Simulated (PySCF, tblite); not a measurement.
# C3H6N2OSSi: geometry, infrared bands and NMR shifts

What infrared bands and NMR shifts should C3H6N2OSSi (`C[SiH2]Oc1ncns1`) show?

Computed with tblite 0.8.0 and PySCF 2.14.0, with density-fitted response routines of our own, on a single molecule in the gas phase. Atoms count from 0, in the outputs and in this text.

### Step 1. The starting structure

14 atoms, charge 0, multiplicity 1; geometry from: force field or distance geometry start.

Bonds of the start (Å): C0–Si1 1.83, Si1–O2 1.67, O2–C3 1.33, C3–N4 1.31, N4–C5 1.39, C5–N6 1.33, N6–S7 1.67, S7–C3 1.73, C0–H8 1.09, C0–H9 1.09, C0–H10 1.10, Si1–H11 1.49, Si1–H12 1.49, C5–H13 1.09.

### Step 2. Geometry optimisation with GFN2-xTB

Job settings and geometry (Å):

```
{"job": {"kind": "relax", "xc": "GFN2-xTB", "basis": "xTB"}, "charge": 0, "multiplicity": 1}
C     -2.130400     0.251400    -0.527300
Si    -1.332900    -0.652900     0.852100
O      0.127500    -1.367700     0.466600
C      1.169300    -0.626100     0.102900
N      1.194600     0.674200    -0.014100
C      2.471700     1.038500    -0.408000
N      3.421000     0.118600    -0.584200
S      2.698400    -1.348600    -0.239000
H     -2.289700    -0.403400    -1.388400
H     -1.538200     1.102700    -0.852400
H     -3.119000     0.640300    -0.224000
H     -1.152700     0.228700     2.039800
H     -2.250700    -1.735900     1.315700
H      2.730400     2.079600    -0.571900
```

Launch:

```
> OMP_NUM_THREADS=1 python probes_run.py task.json out
```

One launch serves the whole session: the jobs run in the order shown.

Standard output:

```text
step      E/eV     max force
  0    -664.43437    2.745
  1    -664.61875    0.792
  2    -664.65462    0.503
  3    -664.67171    0.491
  4    -664.69269    0.436
  5    -664.70748    0.369
  6    -664.72282    0.402
  7    -664.73554    0.420
  8    -664.74551    0.279
  9    -664.75162    0.219
 10    -664.75557    0.145
 11    -664.75870    0.144
 12    -664.76116    0.115
 13    -664.76249    0.073
 14    -664.76302    0.052
 15    -664.76332    0.053
 16    -664.76362    0.055
 17    -664.76393    0.045
 18    -664.76420    0.044
 19    -664.76443    0.041
 20    -664.76465    0.044
 21    -664.76490    0.051
 22    -664.76514    0.048
 23    -664.76532    0.038
 24    -664.76546    0.025
 25    -664.76560    0.029
 26    -664.76574    0.041
 27    -664.76587    0.046
 28    -664.76597    0.036
 29    -664.76607    0.025
 30    -664.76614    0.026
 31    -664.76621    0.022
 32    -664.76629    0.026
 33    -664.76640    0.031
 34    -664.76655    0.039
 35    -664.76670    0.038
 36    -664.76681    0.027
 37    -664.76690    0.025
 38    -664.76702    0.033
 39    -664.76716    0.038
 40    -664.76727    0.027
 41    -664.76734    0.017
 42    -664.76738    0.017
 43    -664.76742    0.025
 44    -664.76746    0.023
 45    -664.76748    0.011
 46    -664.76750    0.009
```

Step by step: (not every step is listed)

| step | energy from step 0 (eV) | largest force (eV/Å) |
| --- | --- | --- |
| 0 | 0.0000 | 2.7450 |
| 1 | -0.1844 | 0.7918 |
| 2 | -0.2203 | 0.5028 |
| 3 | -0.2373 | 0.4914 |
| 4 | -0.2583 | 0.4360 |
| 5 | -0.2731 | 0.3688 |
| 6 | -0.2885 | 0.4025 |
| 7 | -0.3012 | 0.4199 |
| 8 | -0.3111 | 0.2793 |
| 11 | -0.3243 | 0.1440 |
| 14 | -0.3287 | 0.0524 |
| 17 | -0.3296 | 0.0445 |
| 20 | -0.3303 | 0.0436 |
| 23 | -0.3310 | 0.0378 |
| 26 | -0.3314 | 0.0415 |
| 29 | -0.3317 | 0.0251 |
| 32 | -0.3319 | 0.0264 |
| 35 | -0.3323 | 0.0379 |
| 38 | -0.3327 | 0.0334 |
| 41 | -0.3330 | 0.0169 |
| 42 | -0.3330 | 0.0166 |
| 43 | -0.3331 | 0.0251 |
| 44 | -0.3331 | 0.0230 |
| 45 | -0.3331 | 0.0112 |
| 46 | -0.3331 | 0.0095 |

Close pairs (by a distance rule), those that changed most:

| bond | before (Å) | after (Å) | change (Å) |
| --- | --- | --- | --- |
| C0–Si1 | 1.832 | 1.893 | +0.061 |
| N4–C5 | 1.385 | 1.347 | -0.038 |
| C5–N6 | 1.334 | 1.297 | -0.036 |
| Si1–H12 | 1.493 | 1.457 | -0.036 |
| O2–C3 | 1.330 | 1.296 | -0.034 |
| C3–S7 | 1.725 | 1.758 | +0.033 |
| N6–S7 | 1.672 | 1.641 | -0.031 |
| Si1–H11 | 1.490 | 1.461 | -0.030 |

The next job starts from the end point, and lists it.

### Step 3. Vibrational analysis with GFN2-xTB

Job settings and geometry (Å):

```
{"job": {"kind": "ir", "xc": "GFN2-xTB", "basis": "xTB"}, "charge": 0, "multiplicity": 1}
C     -2.158117     0.277945    -0.542055
Si    -1.394009    -0.628331     0.934466
O      0.100543    -1.251365     0.519753
C      1.141090    -0.581070     0.136290
N      1.235843     0.703393    -0.004431
C      2.480666     1.014174    -0.414732
N      3.344261     0.063918    -0.599201
S      2.653613    -1.385330    -0.259218
H     -2.270417    -0.383020    -1.399200
H     -1.528799     1.111001    -0.848006
H     -3.140133     0.673284    -0.302473
H     -1.208592     0.256544     2.081522
H     -2.005985    -1.911527     1.254576
H      2.749357     2.039914    -0.589412
```

Standard output:

```text
mode    cm-1     km/mol
  1      38.2      0.10
  2      59.5      0.17
  3      90.5      0.66
  4     126.4      0.73
  5     189.1      3.46
  6     286.4      4.72
  7     312.2     12.65
  8     462.0     42.32
  9     529.6      3.31
 10     548.2     15.71
 11     620.8     20.29
 12     630.7     44.21
 13     694.5    129.44
 14     704.1     28.37
 15     739.7     86.27
 16     749.6    111.03
 17     778.3    226.19
 18     816.4     16.66
 19     827.5     96.23
 20     843.8      5.47
 21     845.7    332.25
 22     880.9     44.64
 23    1123.8    163.24
 24    1217.8    312.60
 25    1279.4     32.94
 26    1365.9     22.88
 27    1467.2      1.11
 28    1470.3    246.25
 29    1472.8      6.66
 30    1578.5    291.43
 31    2279.1    273.16
 32    2318.8    201.74
 33    3020.5     15.69
 34    3027.0     13.87
 35    3054.7     20.24
 36    3141.3      5.89
```

Which atoms move in the most intense modes:

| cm⁻¹ | km/mol | atoms |
| --- | --- | --- |
| 778 | 226.2 | Si1 35 %, C0 29 % |
| 846 | 332.2 | H10 34 %, C0 14 %, Si1 13 %, H9 10 % |
| 1124 | 163.2 | H13 62 %, C3 14 %, N4 13 % |
| 1218 | 312.6 | N4 29 %, C3 25 %, O2 19 %, H13 19 % |
| 1470 | 246.2 | C5 52 %, N6 30 % |
| 1578 | 291.4 | C3 62 %, N4 21 % |
| 2279 | 273.2 | H11 95 % |
| 2319 | 201.7 | H12 95 % |

### Step 4. NMR shieldings: PBE0/pcSseg-1

Settings changed since step 3:

```diff
@@ -1,2 +1,2 @@
-{"job": {"kind": "ir", "xc": "GFN2-xTB", "basis": "xTB"}, "charge": 0, "multiplicity": 1}
+{"job": {"kind": "nmr", "xc": "PBE0", "basis": "pcSseg-1"}, "charge": 0, "multiplicity": 1}
 C     -2.158117     0.277945    -0.542055
```

With the program's defaults for keys left out, this is: GIAO PBE0/pcSseg-1 NMR shielding, non-relativistic, gas phase.

Standard output:

```text
coarse grid: 13440 points
cycle   1  E = -989.5499131637  dE =  1.500e+00  |g| = 7.277e-01  |ddm| = 3.657e+00
cycle   2  E = -989.4387445997  dE =  1.112e-01  |g| = 1.059e+00  |ddm| = 1.131e+00
cycle   3  E = -989.6498821629  dE = -2.111e-01  |g| = 1.168e-01  |ddm| = 7.103e-01
cycle   4  E = -989.6519371796  dE = -2.055e-03  |g| = 6.789e-02  |ddm| = 1.341e-01
cycle   5  E = -989.6529246960  dE = -9.875e-04  |g| = 2.049e-02  |ddm| = 6.777e-02
cycle   6  E = -989.6530190080  dE = -9.431e-05  |g| = 4.505e-03  |ddm| = 2.026e-02
cycle   7  E = -989.6530234882  dE = -4.480e-06  |g| = 1.472e-03  |ddm| = 4.781e-03
final grid: 122720 points
cycle   8  E = -989.7085625151  dE = -2.194e-05  |g| = 9.750e-03  |ddm| = 2.186e-02
cycle   9  E = -989.7085359546  dE =  2.656e-05  |g| = 1.486e-02  |ddm| = 1.733e-02
cycle  10  E = -989.7085810929  dE = -4.514e-05  |g| = 1.822e-03  |ddm| = 1.183e-02
cycle  11  E = -989.7085818574  dE = -7.645e-07  |g| = 3.538e-04  |ddm| = 1.718e-03
cycle  12  E = -989.7085818823  dE = -2.490e-08  |g| = 1.036e-04  |ddm| = 3.194e-04
cycle  13  E = -989.7085818845  dE = -2.198e-09  |g| = 3.615e-05  |ddm| = 1.020e-04
cycle  14  E = -989.7085818848  dE = -3.176e-10  |g| = 6.391e-06  |ddm| = 3.460e-05
converged SCF energy = -989.7085818848

GIAO shielding tensors (ppm)
atom      isotropic    diamagn.    paramagn.     s11        s22        s33       span
  0 C      190.045     255.815     -65.770    178.129    194.197    197.808     19.679
  1 Si     357.695     880.579    -522.884    304.075    369.414    399.597     95.522
  2 O      199.160     398.535    -199.375    103.055    173.267    321.157    218.103
  3 C      -11.028     253.533    -264.561    -79.338     -4.277     50.531    129.869
  4 N      -18.699     331.894    -350.594   -196.406    -49.287    189.595    386.000
  5 C       26.537     251.429    -224.892    -49.710     38.231     91.090    140.801
  6 N      -36.510     333.293    -369.803   -234.581    -46.586    171.637    406.218
  7 S      154.681    1056.910    -902.229    -51.237    238.593    276.687    327.924
  8 H       31.230      31.269      -0.039     27.071     28.711     37.909     10.838
  9 H       30.163      33.279      -3.117     24.381     29.485     36.621     12.240
 10 H       31.722      28.958       2.764     27.604     27.890     39.671     12.068
 11 H       26.298      29.807      -3.509     23.104     24.816     30.976      7.872
 12 H       26.650      29.340      -2.691     22.377     25.691     31.881      9.504
 13 H       23.747      28.444      -4.698     19.572     24.712     26.955      7.383
```

Wall time 24 s (1 thread of Arm Neoverse V1, shared host); peak memory 0.75 GiB.

Shifts follow as δ = σ(reference) − σ, with reference shieldings (ppm) from runs at the same level and on the same kind of geometry: 1H TMS 31.72, 13C TMS 186.9, 29Si TMS 349.2, 15N NH3 267.7, 17O H2O 336.1, 33S CS2 504. The references are single molecules in the gas phase, so shifts against H2O, NH3 or PH3 are not on the usual liquid scales. Atoms listed in one row are averaged.

| atoms | environment | σ (ppm) | δ (ppm) | δ scaled to CDCl3 |
| --- | --- | --- | --- | --- |
| C3 | aromatic carbon bearing oxygen | -11.0 | 198.0 | 186.9 |
| C5 | aromatic CH between two ring heteroatoms | 26.5 | 160.4 | 154.6 |
| C0 | methyl carbon bonded to Si | 190.0 | -3.1 | -5.0 |
| H13 | hydrogen on an aromatic CH between two ring heteroatoms | 23.75 | 7.97 | 7.62 |
| H11, H12 | hydrogen on a silicon bonded to C, O | 26.47 | 5.24 | – |
| H8, H9, H10 | hydrogen on a methyl carbon bonded to Si | 31.04 | 0.68 | 0.75 |
| Si1 | silicon bonded to C, O, 2 H | 357.7 | -8.5 | – |
| O2 | oxygen bonded to C, Si | 199.2 | 136.9 | – |
| N6 | pyridine-type nitrogen of an azole | -36.5 | 304.2 | – |
| N4 | pyridine-type nitrogen of an azole | -18.7 | 286.4 | – |
| S7 | aromatic ring sulfur | 155 | 349 | – |

The scaled column applies a straight-line fit of computed shieldings to shifts measured in CDCl3, with any fitted terms for Cl, Br or S neighbours (root-mean-square error 0.16 ppm for H, 1.9 ppm for C).

The run also stored atomic charges by several schemes (e):

| atoms | Mulliken | IAO | Hirshfeld | ESP fit |
| --- | --- | --- | --- | --- |
| C0 | -0.65 | -0.74 | -0.21 | -0.63 |
| Si1 | 0.83 | 1.00 | 0.43 | 0.75 |
| O2 | -0.58 | -0.54 | -0.18 | -0.48 |
| C3 | 0.31 | 0.20 | 0.12 | 0.59 |
| N4 | -0.47 | -0.38 | -0.20 | -0.57 |
| C5 | 0.29 | 0.08 | 0.05 | 0.39 |
| N6 | -0.50 | -0.48 | -0.22 | -0.49 |
| S7 | 0.37 | 0.43 | 0.14 | 0.12 |

Mayer bond orders: C0–Si1 0.97, Si1–O2 0.80, O2–C3 1.07, C3–N4 1.56, N4–C5 1.28, C5–N6 1.64, N6–S7 1.13, S7–C3 1.12.

Ring of atoms C3, N4, C5, N6, S7: NICS(0) -11.8, NICS(1) -10.2, NICS(1)zz -24.4 ppm.

### Step 5. Outcome

```
                                 quantity                   value
strongest single infrared mode (GFN2-xTB)    846 cm⁻¹, 332 km/mol
             zero-point energy (GFN2-xTB)           56.6 kcal/mol
   13C shifts against TMS (PBE0/pcSseg-1)  198.0, 160.4, -3.1 ppm
    1H shifts against TMS (PBE0/pcSseg-1)    7.97, 5.24, 0.68 ppm
  29Si shifts against TMS (PBE0/pcSseg-1)                -8.5 ppm
   17O shifts against H2O (PBE0/pcSseg-1)               136.9 ppm
   15N shifts against NH3 (PBE0/pcSseg-1)        304.2, 286.4 ppm
   33S shifts against CS2 (PBE0/pcSseg-1)                 349 ppm
```

**Reading.** Over 46 steps the energy fell by 0.333 eV; of the bonded pairs, C0–Si1 changed most, 1.832 to 1.893 Å. All 36 modes are real, so the xTB geometry is a minimum. Unscaled tight-binding wavenumbers are off by several per cent, some by more. Its intensities can rank the bands wrongly. H13 (hydrogen on an aromatic CH between two ring heteroatoms) lies farthest downfield among hydrogen, at 7.97 ppm; aromatic region. NICS(1)zz of -24 ppm above the planar ring from C3 marks a diatropic (aromatic) ring current.
